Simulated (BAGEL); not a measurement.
**C2H8BN (SMILES BN(C)C): RI-MP2/cc-pVDZ (density fitting with cc-pvqz-jkfit)**

Aim: the energy change on altering one bond length of C2H8BN at RI-MP2/cc-pVDZ (density fitting with cc-pvqz-jkfit), from 2 runs. 

Program for the calculation: BAGEL 1.2.2.

## (1) The system as given

C2H8BN has 12 atoms, charge 0, and is taken as a singlet. SMILES: `BN(C)C`. The coordinates come from a PBE0-D4/def2-TZVP relaxation.

Bond lengths: B1–N2 1.385 Å, N2–C3 1.445 Å, N2–C4 1.445 Å, B1–H5 1.198 Å, B1–H6 1.198 Å, C3–H7 1.096 Å, C3–H8 1.088 Å, C3–H9 1.096 Å, C4–H10 1.096 Å, C4–H11 1.088 Å, C4–H12 1.096 Å. Some angles: B1–N2–C3 123.4°, B1–N2–C4 123.4°, C3–N2–C4 113.1°, N2–B1–H5 118.9°, N2–B1–H6 118.9°, N2–C3–H7 110.9°, N2–C3–H8 109.9°, N2–C3–H9 110.9°, N2–C4–H10 110.9°, N2–C4–H11 109.9°.

## (2) The energy at RI-MP2/cc-pVDZ (density fitting with cc-pvqz-jkfit)

Input file calc.json:

```json
{ "bagel": [

{
  "title": "molecule",
  "basis": "cc-pvdz.json",
  "df_basis": "cc-pvqz-jkfit",
  "angstrom": true,
  "geometry": [
    { "atom": "B", "xyz": [   -0.114400,    1.570600,    0.019700 ] },
    { "atom": "N", "xyz": [   -0.008500,    0.190000,    0.004900 ] },
    { "atom": "C", "xyz": [   -0.578000,   -0.663300,    1.022900 ] },
    { "atom": "C", "xyz": [    0.682700,   -0.544600,   -1.030100 ] },
    { "atom": "H", "xyz": [    0.389000,    2.200100,   -0.866100 ] },
    { "atom": "H", "xyz": [   -0.706400,    2.097000,    0.918000 ] },
    { "atom": "H", "xyz": [   -1.301000,   -1.362400,    0.586800 ] },
    { "atom": "H", "xyz": [   -1.083500,   -0.057600,    1.772800 ] },
    { "atom": "H", "xyz": [    0.201000,   -1.257500,    1.514800 ] },
    { "atom": "H", "xyz": [    0.002400,   -1.239300,   -1.536500 ] },
    { "atom": "H", "xyz": [    1.089600,    0.147000,   -1.765500 ] },
    { "atom": "H", "xyz": [    1.504000,   -1.135200,   -0.607700 ] }
  ]
},
{ "title": "hf" },
{ "title": "mp2", "ncore": 4 }

]}
```

The basis set cc-pVDZ is read from a file made from the Basis Set Exchange's data (not shown).

The run is started by

```bash
BAGEL_NUM_THREADS=1 BAGEL calc.json > calc.out
```

Standard output:

```text
* using 1 threads per process

  ===============================================================
  ===============================================================

  *** Geometry ***

  { "atom" : "B", "xyz" : [     -0.216185,      2.968004,      0.037228 ] },
  { "atom" : "N", "xyz" : [     -0.016063,      0.359048,      0.009260 ] },
  { "atom" : "C", "xyz" : [     -1.092262,     -1.253455,      1.933001 ] },
  { "atom" : "C", "xyz" : [      1.290116,     -1.029145,     -1.946607 ] },
  { "atom" : "H", "xyz" : [      0.735103,      4.157586,     -1.636692 ] },
  { "atom" : "H", "xyz" : [     -1.334903,      3.962756,      1.734769 ] },
  { "atom" : "H", "xyz" : [     -2.458534,     -2.574563,      1.108891 ] },
  { "atom" : "H", "xyz" : [     -2.047518,     -0.108848,      3.350106 ] },
  { "atom" : "H", "xyz" : [      0.379835,     -2.376331,      2.862557 ] },
  { "atom" : "H", "xyz" : [      0.004535,     -2.341938,     -2.903564 ] },
  { "atom" : "H", "xyz" : [      2.059046,      0.277790,     -3.336311 ] },
  { "atom" : "H", "xyz" : [      2.842148,     -2.145217,     -1.148387 ] },

  Number of auxiliary basis functions:      832

  Since a DF basis is specified, we compute 2- and 3-index integrals:
    o Being stored without compression. Storage requirement is 0.061 GB

  Number of basis functions:       96
  Number of electrons      :       32

    * METHOD: MOLECULE                             1.14

  *** RHF ***

  === Nuclear Repulsion ===
   121.9334609583

      * DIIS with orbital gradients will be used.

  === RHF iteration (cc-pvdz.json) ===
      0       -159.38305372          0.01451735           0.17
      1       -159.51750157          0.00825654           0.14
      2       -159.55274305          0.00181736           0.14
      3       -159.55537480          0.00036605           0.14
      4       -159.55546818          0.00006049           0.14
      5       -159.55547124          0.00001855           0.16
      6       -159.55547150          0.00000634           0.17
      7       -159.55547155          0.00000136           0.14
      8       -159.55547155          0.00000044           0.14
      9       -159.55547155          0.00000012           0.16
     10       -159.55547155          0.00000004           0.15
     11       -159.55547155          0.00000001           0.14
    * SCF iteration converged.

    * Permanent dipole moment:
           (   -0.053945,     0.703592,     0.007553) a.u.

    * METHOD: HF                                   2.22

  *** RHF ***

  === Nuclear Repulsion ===
   121.9334609583

      * DIIS with orbital gradients will be used.

  === RHF iteration (cc-pvdz.json) ===
      0       -159.55547155          0.00000001           0.15
    * SCF iteration converged.

    * Permanent dipole moment:
           (   -0.053945,     0.703591,     0.007553) a.u.

  === DF-MP2 calculation ===

    * freezing 4 orbitals
    * 3-index integral transformation done
    * assembly done

      MP2 correlation energy:   -0.5509123155      0.12

      MP2 total energy:       -160.1063838657

    * METHOD: MP2                                  0.45

  ===============================================================
```

Wall time 4.2 s (1 thread of Intel Xeon Platinum 8259CL at 2.50GHz (Skylake/Cascade Lake), shared host); peak memory 0.19 GiB.

## (3) The distorted shape

Input file input.json:

```json
{ "bagel" : [

{
  "title" : "molecule",
  "basis" : "cc-pvdz.json",
  "df_basis" : "cc-pvqz-jkfit",
  "angstrom" : true,
  "geometry" : [
    { "atom" : "B", "xyz" : [    0.037249,    1.388891,   -0.205268 ] },
    { "atom" : "N", "xyz" : [    0.143149,    0.008291,   -0.220068 ] },
    { "atom" : "C", "xyz" : [   -0.426351,   -0.845009,    0.797932 ] },
    { "atom" : "C", "xyz" : [    0.834349,   -0.726309,   -1.255068 ] },
    { "atom" : "H", "xyz" : [    0.540649,    2.018391,   -1.091068 ] },
    { "atom" : "H", "xyz" : [   -0.554751,    1.915291,    0.693032 ] },
    { "atom" : "H", "xyz" : [   -1.149351,   -1.544109,    0.361832 ] },
    { "atom" : "H", "xyz" : [   -1.083500,   -0.057600,    1.772800 ] },
    { "atom" : "H", "xyz" : [    0.352649,   -1.439209,    1.289832 ] },
    { "atom" : "H", "xyz" : [    0.154049,   -1.421009,   -1.761468 ] },
    { "atom" : "H", "xyz" : [    1.241249,   -0.034709,   -1.990468 ] },
    { "atom" : "H", "xyz" : [    1.655649,   -1.316909,   -0.832668 ] }
  ]
},
{ "title" : "hf" },
{ "title" : "mp2", "ncore" : 4 }

]}
```

The basis set cc-pVDZ is read from a file made from the Basis Set Exchange's data (not shown).

The run is started by

```bash
BAGEL_NUM_THREADS=1 BAGEL input.json > input.out
```

Standard output:

```text
* using 1 threads per process

  ===============================================================
  ===============================================================

  *** Geometry ***

  { "atom" : "B", "xyz" : [      0.070390,      2.624624,     -0.387900 ] },
  { "atom" : "N", "xyz" : [      0.270512,      0.015668,     -0.415868 ] },
  { "atom" : "C", "xyz" : [     -0.805687,     -1.596836,      1.507873 ] },
  { "atom" : "C", "xyz" : [      1.576691,     -1.372525,     -2.371735 ] },
  { "atom" : "H", "xyz" : [      1.021679,      3.814206,     -2.061820 ] },
  { "atom" : "H", "xyz" : [     -1.048327,      3.619375,      1.309641 ] },
  { "atom" : "H", "xyz" : [     -2.171959,     -2.917943,      0.683763 ] },
  { "atom" : "H", "xyz" : [     -2.047518,     -0.108848,      3.350106 ] },
  { "atom" : "H", "xyz" : [      0.666410,     -2.719711,      2.437429 ] },
  { "atom" : "H", "xyz" : [      0.291110,     -2.685318,     -3.328692 ] },
  { "atom" : "H", "xyz" : [      2.345621,     -0.065591,     -3.761439 ] },
  { "atom" : "H", "xyz" : [      3.128723,     -2.488597,     -1.573514 ] },

  Number of auxiliary basis functions:      832

  Since a DF basis is specified, we compute 2- and 3-index integrals:
    o Being stored without compression. Storage requirement is 0.061 GB

  Number of basis functions:       96
  Number of electrons      :       32

    * METHOD: MOLECULE                             1.11

  *** RHF ***

  === Nuclear Repulsion ===
   120.8345242173

      * DIIS with orbital gradients will be used.

  === RHF iteration (cc-pvdz.json) ===
      0       -159.33903974          0.01437612           0.14
      1       -159.47190666          0.00851299           0.14
      2       -159.51041680          0.00179743           0.17
      3       -159.51312943          0.00034714           0.14
      4       -159.51322268          0.00006957           0.14
      5       -159.51322810          0.00002416           0.14
      6       -159.51322880          0.00001066           0.14
      7       -159.51322899          0.00000249           0.14
      8       -159.51322900          0.00000061           0.14
      9       -159.51322900          0.00000021           0.14
     10       -159.51322900          0.00000008           0.14
     11       -159.51322900          0.00000002           0.14
     12       -159.51322900          0.00000001           0.14
    * SCF iteration converged.

    * Permanent dipole moment:
           (   -0.122197,     0.735708,     0.114377) a.u.

    * METHOD: HF                                   2.18

  *** RHF ***

  === Nuclear Repulsion ===
   120.8345242173

      * DIIS with orbital gradients will be used.

  === RHF iteration (cc-pvdz.json) ===
      0       -159.51322900          0.00000000           0.14
    * SCF iteration converged.

    * Permanent dipole moment:
           (   -0.122197,     0.735708,     0.114377) a.u.

  === DF-MP2 calculation ===

    * freezing 4 orbitals
    * 3-index integral transformation done
    * assembly done

      MP2 correlation energy:   -0.5555925786      0.14

      MP2 total energy:       -160.0688215819

    * METHOD: MP2                                  0.46

  ===============================================================
```

Wall time 4.2 s (1 thread of Intel Xeon Platinum 8259CL at 2.50GHz (Skylake/Cascade Lake), shared host); peak memory 0.19 GiB.

## (4) Results

Level: RI-MP2/cc-pVDZ (density fitting with cc-pvqz-jkfit), 4 core orbitals frozen.

```
                                                         quantity          value
                                        first shape: total energy  -160.10638 Eh
         first shape: correlation energy (4 core orbitals frozen)     -550.9 mEh
                                    distorted shape: total energy  -160.06882 Eh
     distorted shape: correlation energy (4 core orbitals frozen)     -555.6 mEh
energy change with the C3–H8 bond stretched from 1.088 to 1.415 Å       1.022 eV
```

With the C3–H8 bond stretched from 1.088 to 1.415 Å the energy rises by 1.02 eV (99 kJ/mol). The first shape isn't relaxed at this level, so the change isn't measured from a minimum.
